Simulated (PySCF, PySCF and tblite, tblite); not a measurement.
# C₁₄H₁₁FOS₂: conformers and averaged spectra, part 2 of 3

PySCF and tblite. Atoms count from 0. Earlier steps stand in the parts before.

## Step 7: Shieldings, conformer 2: PBE0/6-31G*

The job: settings as JSON, then the geometry in Å.

```
{"job": {"xc": "PBE0", "basis": "6-31G*", "kind": "nmr", "pop": false}, "charge": 0, "multiplicity": 1}
C      6.129354    -1.123876    -0.228650
C      4.652224    -0.969898    -0.175179
C      3.696993    -1.939314    -0.220803
C      2.382951    -1.441211    -0.145956
C      2.335704    -0.076192    -0.042354
C      1.184702     0.763574     0.053201
C      1.070336     2.133098     0.159148
C     -0.303131     2.413710     0.218161
C     -0.951417     1.198887     0.145017
C     -2.339466     0.869475     0.159154
C     -3.417306     1.709804     0.253404
C     -4.630549     0.998355     0.234757
F     -5.824518     1.616774     0.315572
C     -4.517665    -0.357040     0.129347
C     -5.604990    -1.368693     0.084494
S     -2.842659    -0.794043     0.048405
O     -0.043917     0.199342     0.045074
S      3.935437     0.606221    -0.036916
H      6.541951    -0.588336    -1.083344
H      6.389667    -2.176093    -0.314376
H      6.591308    -0.718551     0.671251
H      3.928700    -2.986292    -0.306245
H      1.498976    -2.052225    -0.166237
H      1.880642     2.832725     0.189319
H     -0.762598     3.376446     0.302941
H     -3.355264     2.778077     0.332216
H     -6.568647    -0.868394     0.149626
H     -5.513132    -2.070129     0.913348
H     -5.563595    -1.938252    -0.843585
```

The program printed:

```text
coarse grid: 27448 points
cycle   1  E = -1510.4618721157  dE =  3.850e+00  |g| = 7.055e-01  |ddm| = 6.071e+00
cycle   2  E = -1510.4080137952  dE =  5.386e-02  |g| = 8.850e-01  |ddm| = 1.444e+00
cycle   3  E = -1510.5679984679  dE = -1.600e-01  |g| = 1.402e-01  |ddm| = 9.163e-01
cycle   4  E = -1510.5723641543  dE = -4.366e-03  |g| = 5.919e-02  |ddm| = 2.330e-01
cycle   5  E = -1510.5732540471  dE = -8.899e-04  |g| = 2.029e-02  |ddm| = 8.804e-02
cycle   6  E = -1510.5733565114  dE = -1.025e-04  |g| = 6.628e-03  |ddm| = 3.029e-02
cycle   7  E = -1510.5733669185  dE = -1.041e-05  |g| = 1.965e-03  |ddm| = 8.846e-03
cycle   8  E = -1510.5733678530  dE = -9.345e-07  |g| = 5.057e-04  |ddm| = 2.473e-03
final grid: 262312 points
cycle   9  E = -1510.4092533405  dE = -4.436e-05  |g| = 1.616e-02  |ddm| = 5.733e-02
cycle  10  E = -1510.4091770539  dE =  7.629e-05  |g| = 2.418e-02  |ddm| = 4.230e-02
cycle  11  E = -1510.4093178236  dE = -1.408e-04  |g| = 3.025e-03  |ddm| = 2.763e-02
cycle  12  E = -1510.4093200522  dE = -2.229e-06  |g| = 5.836e-04  |ddm| = 3.807e-03
cycle  13  E = -1510.4093201270  dE = -7.483e-08  |g| = 2.454e-04  |ddm| = 9.163e-04
cycle  14  E = -1510.4093201415  dE = -1.451e-08  |g| = 8.014e-05  |ddm| = 3.423e-04
cycle  15  E = -1510.4093201430  dE = -1.517e-09  |g| = 2.810e-05  |ddm| = 1.084e-04
cycle  16  E = -1510.4093201432  dE = -1.965e-10  |g| = 6.542e-06  |ddm| = 3.763e-05
converged SCF energy = -1510.4093201432

GIAO shielding tensors (ppm)
atom      isotropic    diamagn.    paramagn.     s11        s22        s33       span
  0 C      178.500     245.182     -66.683    165.801    171.237    198.461     32.660
  1 C       58.387     267.490    -209.103    -12.425     50.862    136.726    149.151
  2 C       76.359     259.531    -183.172      9.835     72.203    147.040    137.205
  3 C       80.377     263.006    -182.629     20.331     61.624    159.176    138.845
  4 C       63.813     262.173    -198.360      0.449     59.258    131.733    131.284
  5 C       53.824     252.575    -198.751     -5.095     58.208    108.359    113.453
  6 C       90.238     267.561    -177.323     26.672     82.416    161.625    134.953
  7 C       91.341     266.413    -175.072     28.503     78.535    166.987    138.484
  8 C       54.459     250.732    -196.272     -5.785     61.786    107.377    113.162
  9 C       68.792     267.321    -198.529      3.963     51.985    150.427    146.464
 10 C       92.145     259.339    -167.194     39.744     76.716    159.975    120.231
 11 C       47.498     259.444    -211.946     -4.544     64.789     82.248     86.792
 12 F      326.299     462.422    -136.123    226.200    331.253    421.445    195.245
 13 C       78.281     270.447    -192.167     24.573     63.703    146.565    121.992
 14 C      183.663     246.386     -62.723    168.617    184.729    197.642     29.025
 15 S      387.656    1066.279    -678.623    265.397    440.861    456.709    191.312
 16 O       93.288     410.620    -317.332     -2.562     40.774    241.652    244.214
 17 S      357.906    1063.177    -705.270    227.837    402.766    443.116    215.279
 18 H       29.875      26.040       3.835     24.792     28.755     36.078     11.285
 19 H       29.995      24.853       5.142     24.907     29.341     35.736     10.829
 20 H       29.875      25.984       3.891     24.788     28.760     36.078     11.290
 21 H       25.876      30.678      -4.802     22.604     26.478     28.546      5.942
 22 H       25.382      37.933     -12.551     20.421     27.111     28.615      8.194
 23 H       25.966      31.927      -5.961     21.603     26.618     29.676      8.073
 24 H       25.888      32.428      -6.540     21.930     26.876     28.858      6.928
 25 H       25.872      31.282      -5.411     21.282     27.473     28.861      7.579
 26 H       29.737      25.063       4.674     24.190     29.832     35.189     10.999
 27 H       30.233      28.385       1.848     24.878     28.856     36.966     12.089
 28 H       30.234      28.441       1.793     24.879     28.856     36.966     12.087
```

Wall time 3.3 min (1 thread of Arm Neoverse N1, shared host); peak memory 1.7 GiB.

In short: HOMO -5.09 eV, LUMO -1.34 eV; dipole 1.68 D.

## Step 8: Shieldings, conformer 3: PBE0/6-31G*

The job: settings as JSON, then the geometry in Å.

```
{"job": {"xc": "PBE0", "basis": "6-31G*", "kind": "nmr", "pop": false}, "charge": 0, "multiplicity": 1}
C      5.515283     1.570947    -0.673919
C      4.505755     0.596446    -0.184231
C      4.713686    -0.579054     0.472523
C      3.526743    -1.262428     0.793907
C      2.401133    -0.600706     0.377244
C      1.034430    -0.985045     0.524811
C      0.461896    -2.096008     1.108865
C     -0.925588    -1.948807     0.962186
C     -1.123459    -0.757901     0.297869
C     -2.321530    -0.103613    -0.118776
C     -2.446142     1.088763    -0.780430
C     -3.795235     1.409082    -1.019512
F     -4.163171     2.536702    -1.656783
C     -4.706462     0.502323    -0.563606
C     -6.187874     0.556732    -0.662250
S     -3.877294    -0.815995     0.200297
O      0.069051    -0.175454     0.034151
S      2.812663     0.888366    -0.423442
H      5.436439     1.697783    -1.753374
H      6.516447     1.221258    -0.433915
H      5.363214     2.546755    -0.213306
H      5.693514    -0.947632     0.720513
H      3.498755    -2.203830     1.311038
H      0.979025    -2.906383     1.579014
H     -1.691773    -2.619359     1.294522
H     -1.616931     1.701906    -1.078932
H     -6.569432    -0.301717    -1.214286
H     -6.482700     1.468428    -1.176920
H     -6.640348     0.546393     0.328902
```

The program printed:

```text
coarse grid: 27448 points
cycle   1  E = -1510.4628231889  dE =  3.852e+00  |g| = 7.041e-01  |ddm| = 6.066e+00
cycle   2  E = -1510.4123605885  dE =  5.046e-02  |g| = 8.774e-01  |ddm| = 1.440e+00
cycle   3  E = -1510.5688392576  dE = -1.565e-01  |g| = 1.336e-01  |ddm| = 9.057e-01
cycle   4  E = -1510.5728060889  dE = -3.967e-03  |g| = 5.812e-02  |ddm| = 2.307e-01
cycle   5  E = -1510.5736545673  dE = -8.485e-04  |g| = 2.240e-02  |ddm| = 8.764e-02
cycle   6  E = -1510.5737692390  dE = -1.147e-04  |g| = 7.402e-03  |ddm| = 3.109e-02
cycle   7  E = -1510.5737822939  dE = -1.305e-05  |g| = 2.080e-03  |ddm| = 9.861e-03
cycle   8  E = -1510.5737833788  dE = -1.085e-06  |g| = 4.728e-04  |ddm| = 2.639e-03
final grid: 262312 points
cycle   9  E = -1510.4090954895  dE = -3.436e-05  |g| = 1.603e-02  |ddm| = 4.657e-02
cycle  10  E = -1510.4090191194  dE =  7.637e-05  |g| = 2.405e-02  |ddm| = 4.250e-02
cycle  11  E = -1510.4091588720  dE = -1.398e-04  |g| = 3.030e-03  |ddm| = 2.782e-02
cycle  12  E = -1510.4091611424  dE = -2.270e-06  |g| = 5.777e-04  |ddm| = 3.872e-03
cycle  13  E = -1510.4091612159  dE = -7.346e-08  |g| = 2.337e-04  |ddm| = 8.627e-04
cycle  14  E = -1510.4091612290  dE = -1.310e-08  |g| = 7.301e-05  |ddm| = 3.194e-04
cycle  15  E = -1510.4091612302  dE = -1.245e-09  |g| = 2.749e-05  |ddm| = 1.005e-04
cycle  16  E = -1510.4091612304  dE = -1.919e-10  |g| = 6.497e-06  |ddm| = 3.810e-05
converged SCF energy = -1510.4091612304

GIAO shielding tensors (ppm)
atom      isotropic    diamagn.    paramagn.     s11        s22        s33       span
  0 C      178.490     247.665     -69.175    165.941    171.147    198.382     32.442
  1 C       57.606     268.136    -210.530    -12.598     46.272    139.144    151.742
  2 C       76.467     259.527    -183.060     10.230     72.038    147.134    136.904
  3 C       82.448     260.016    -177.568     22.347     66.856    158.142    135.795
  4 C       64.983     265.787    -200.804      4.657     56.828    133.465    128.808
  5 C       52.913     251.294    -198.380     -8.580     60.236    107.083    115.663
  6 C       92.685     266.500    -173.814     30.836     80.323    166.897    136.062
  7 C       90.066     267.450    -177.384     24.510     81.299    164.389    139.880
  8 C       55.014     252.392    -197.379     -2.410     59.471    107.979    110.389
  9 C       67.797     263.158    -195.361     -0.110     54.142    149.358    149.468
 10 C       89.809     262.975    -173.167     37.123     71.308    160.994    123.871
 11 C       47.401     255.150    -207.749     -5.095     65.311     81.987     87.082
 12 F      326.311     468.857    -142.547    225.548    330.142    423.242    197.694
 13 C       79.160     270.912    -191.751     23.460     69.425    144.595    121.136
 14 C      183.681     243.871     -60.189    168.493    184.832    197.719     29.226
 15 S      394.802    1062.830    -668.027    271.923    430.938    481.546    209.622
 16 O       90.768     410.578    -319.810     -4.390     41.050    235.644    240.034
 17 S      351.400    1066.243    -714.843    217.220    413.762    423.218    205.998
 18 H       29.849      28.590       1.259     24.741     28.891     35.913     11.172
 19 H       30.017      25.246       4.770     24.876     29.276     35.897     11.021
 20 H       29.849      28.697       1.151     24.735     28.898     35.912     11.177
 21 H       25.829      27.292      -1.463     22.529     26.350     28.608      6.079
 22 H       25.570      32.170      -6.600     21.102     26.729     28.879      7.777
 23 H       25.901      32.627      -6.727     21.860     27.111     28.731      6.871
 24 H       25.910      31.911      -6.002     21.632     26.398     29.699      8.068
 25 H       25.666      37.536     -11.869     20.594     27.493     28.913      8.319
 26 H       30.255      25.634       4.621     24.905     28.745     37.116     12.211
 27 H       29.719      24.509       5.210     24.225     29.898     35.034     10.809
 28 H       30.255      25.753       4.502     24.900     28.750     37.115     12.215
```

Wall time 3.3 min (1 thread of Arm Neoverse N1, shared host); peak memory 1.6 GiB.

This run: HOMO -5.08 eV, LUMO -1.33 eV; dipole 1.77 D.

## Step 9: Shieldings, conformer 4: PBE0/6-31G*

The job: settings as JSON, then the geometry in Å.

```
{"job": {"xc": "PBE0", "basis": "6-31G*", "kind": "nmr", "pop": false}, "charge": 0, "multiplicity": 1}
C      4.941022     2.614358     0.408313
C      4.196740     1.350247     0.168959
C      4.697061     0.110982    -0.096623
C      3.704920    -0.870285    -0.274325
C      2.434530    -0.372836    -0.142697
C      1.190314    -1.062705    -0.256675
C      0.905608    -2.386642    -0.520236
C     -0.492836    -2.499905    -0.515579
C     -0.985164    -1.239589    -0.249432
C     -2.322297    -0.759099    -0.123090
C     -3.494569    -1.459141    -0.236610
C     -4.612394    -0.628590    -0.041254
F     -5.873372    -1.098523    -0.105407
C     -4.334514     0.681795     0.217717
C     -5.291094     1.791014     0.467466
S     -2.618329     0.921172     0.223692
O      0.040508    -0.372692    -0.093439
S      2.462639     1.331213     0.206617
H      4.668681     3.366635    -0.331638
H      6.011521     2.433581     0.347249
H      4.707360     3.018467     1.393076
H      5.750930    -0.094134    -0.164248
H      3.913322    -1.901725    -0.491283
H      1.614843    -3.169215    -0.693143
H     -1.069205    -3.385699    -0.684350
H     -3.562561    -2.509130    -0.446895
H     -5.126129     2.227205     1.452294
H     -6.308921     1.410992     0.414900
H     -5.168525     2.580202    -0.273817
```

The program printed:

```text
coarse grid: 27448 points
cycle   1  E = -1510.4644028845  dE =  3.856e+00  |g| = 7.017e-01  |ddm| = 6.067e+00
cycle   2  E = -1510.4158141629  dE =  4.859e-02  |g| = 8.683e-01  |ddm| = 1.415e+00
cycle   3  E = -1510.5689834724  dE = -1.532e-01  |g| = 1.400e-01  |ddm| = 8.990e-01
cycle   4  E = -1510.5735046770  dE = -4.521e-03  |g| = 6.305e-02  |ddm| = 2.515e-01
cycle   5  E = -1510.5744775082  dE = -9.728e-04  |g| = 2.341e-02  |ddm| = 8.897e-02
cycle   6  E = -1510.5745941715  dE = -1.167e-04  |g| = 7.118e-03  |ddm| = 2.971e-02
cycle   7  E = -1510.5746062463  dE = -1.207e-05  |g| = 2.135e-03  |ddm| = 1.013e-02
cycle   8  E = -1510.5746074395  dE = -1.193e-06  |g| = 4.755e-04  |ddm| = 2.833e-03
final grid: 262312 points
cycle   9  E = -1510.4088852078  dE = -3.993e-05  |g| = 1.609e-02  |ddm| = 5.498e-02
cycle  10  E = -1510.4087910365  dE =  9.417e-05  |g| = 2.547e-02  |ddm| = 4.349e-02
cycle  11  E = -1510.4089475623  dE = -1.565e-04  |g| = 3.662e-03  |ddm| = 3.018e-02
cycle  12  E = -1510.4089509294  dE = -3.367e-06  |g| = 6.240e-04  |ddm| = 4.501e-03
cycle  13  E = -1510.4089510142  dE = -8.480e-08  |g| = 2.188e-04  |ddm| = 8.594e-04
cycle  14  E = -1510.4089510244  dE = -1.018e-08  |g| = 9.063e-05  |ddm| = 3.221e-04
cycle  15  E = -1510.4089510263  dE = -1.948e-09  |g| = 3.362e-05  |ddm| = 1.333e-04
cycle  16  E = -1510.4089510266  dE = -3.015e-10  |g| = 7.168e-06  |ddm| = 4.669e-05
converged SCF energy = -1510.4089510266

GIAO shielding tensors (ppm)
atom      isotropic    diamagn.    paramagn.     s11        s22        s33       span
  0 C      178.463     247.943     -69.480    165.918    171.106    198.366     32.448
  1 C       57.493     267.676    -210.183    -12.742     46.095    139.125    151.866
  2 C       76.548     259.403    -182.855     10.378     72.112    147.153    136.775
  3 C       82.621     259.551    -176.930     22.593     67.089    158.180    135.587
  4 C       65.067     266.010    -200.943      4.551     56.977    133.672    129.121
  5 C       53.514     249.589    -196.075     -6.711     59.896    107.356    114.067
  6 C       92.127     267.012    -174.885     29.821     80.343    166.216    136.395
  7 C       90.950     266.945    -175.995     27.793     78.766    166.291    138.498
  8 C       54.957     249.108    -194.152     -4.138     61.379    107.629    111.768
  9 C       68.922     267.484    -198.562      3.897     52.126    150.744    146.847
 10 C       92.258     259.023    -166.765     39.910     76.921    159.944    120.034
 11 C       47.535     259.266    -211.731     -4.405     64.772     82.238     86.643
 12 F      326.485     462.443    -135.958    226.447    331.498    421.510    195.062
 13 C       78.115     269.913    -191.798     24.463     63.360    146.522    122.059
 14 C      183.651     246.659     -63.008    168.628    184.702    197.624     28.997
 15 S      387.083    1066.056    -678.973    264.132    442.306    454.811    190.679
 16 O       90.984     409.050    -318.065      1.632     41.787    229.534    227.901
 17 S      350.800    1066.042    -715.242    215.689    414.725    421.987    206.298
 18 H       29.849      28.817       1.033     24.731     28.929     35.886     11.155
 19 H       30.023      25.446       4.576     24.892     29.251     35.925     11.033
 20 H       29.849      28.836       1.013     24.728     28.936     35.883     11.154
 21 H       25.839      27.158      -1.318     22.546     26.344     28.628      6.082
 22 H       25.582      31.653      -6.071     21.119     26.705     28.920      7.800
 23 H       25.829      32.252      -6.423     21.812     27.024     28.651      6.839
 24 H       25.821      32.158      -6.337     21.853     26.815     28.795      6.942
 25 H       25.879      30.885      -5.007     21.288     27.459     28.889      7.601
 26 H       30.232      28.589       1.643     24.869     28.890     36.936     12.066
 27 H       29.746      25.257       4.488     24.202     29.814     35.220     11.017
 28 H       30.233      28.538       1.695     24.874     28.889     36.936     12.063
```

It took 3.3 min on 1 thread of Arm Neoverse N1, shared host; peak memory 1.6 GiB.

In short: HOMO -5.07 eV, LUMO -1.33 eV; dipole 1.86 D.

[end of part 2 of 3]
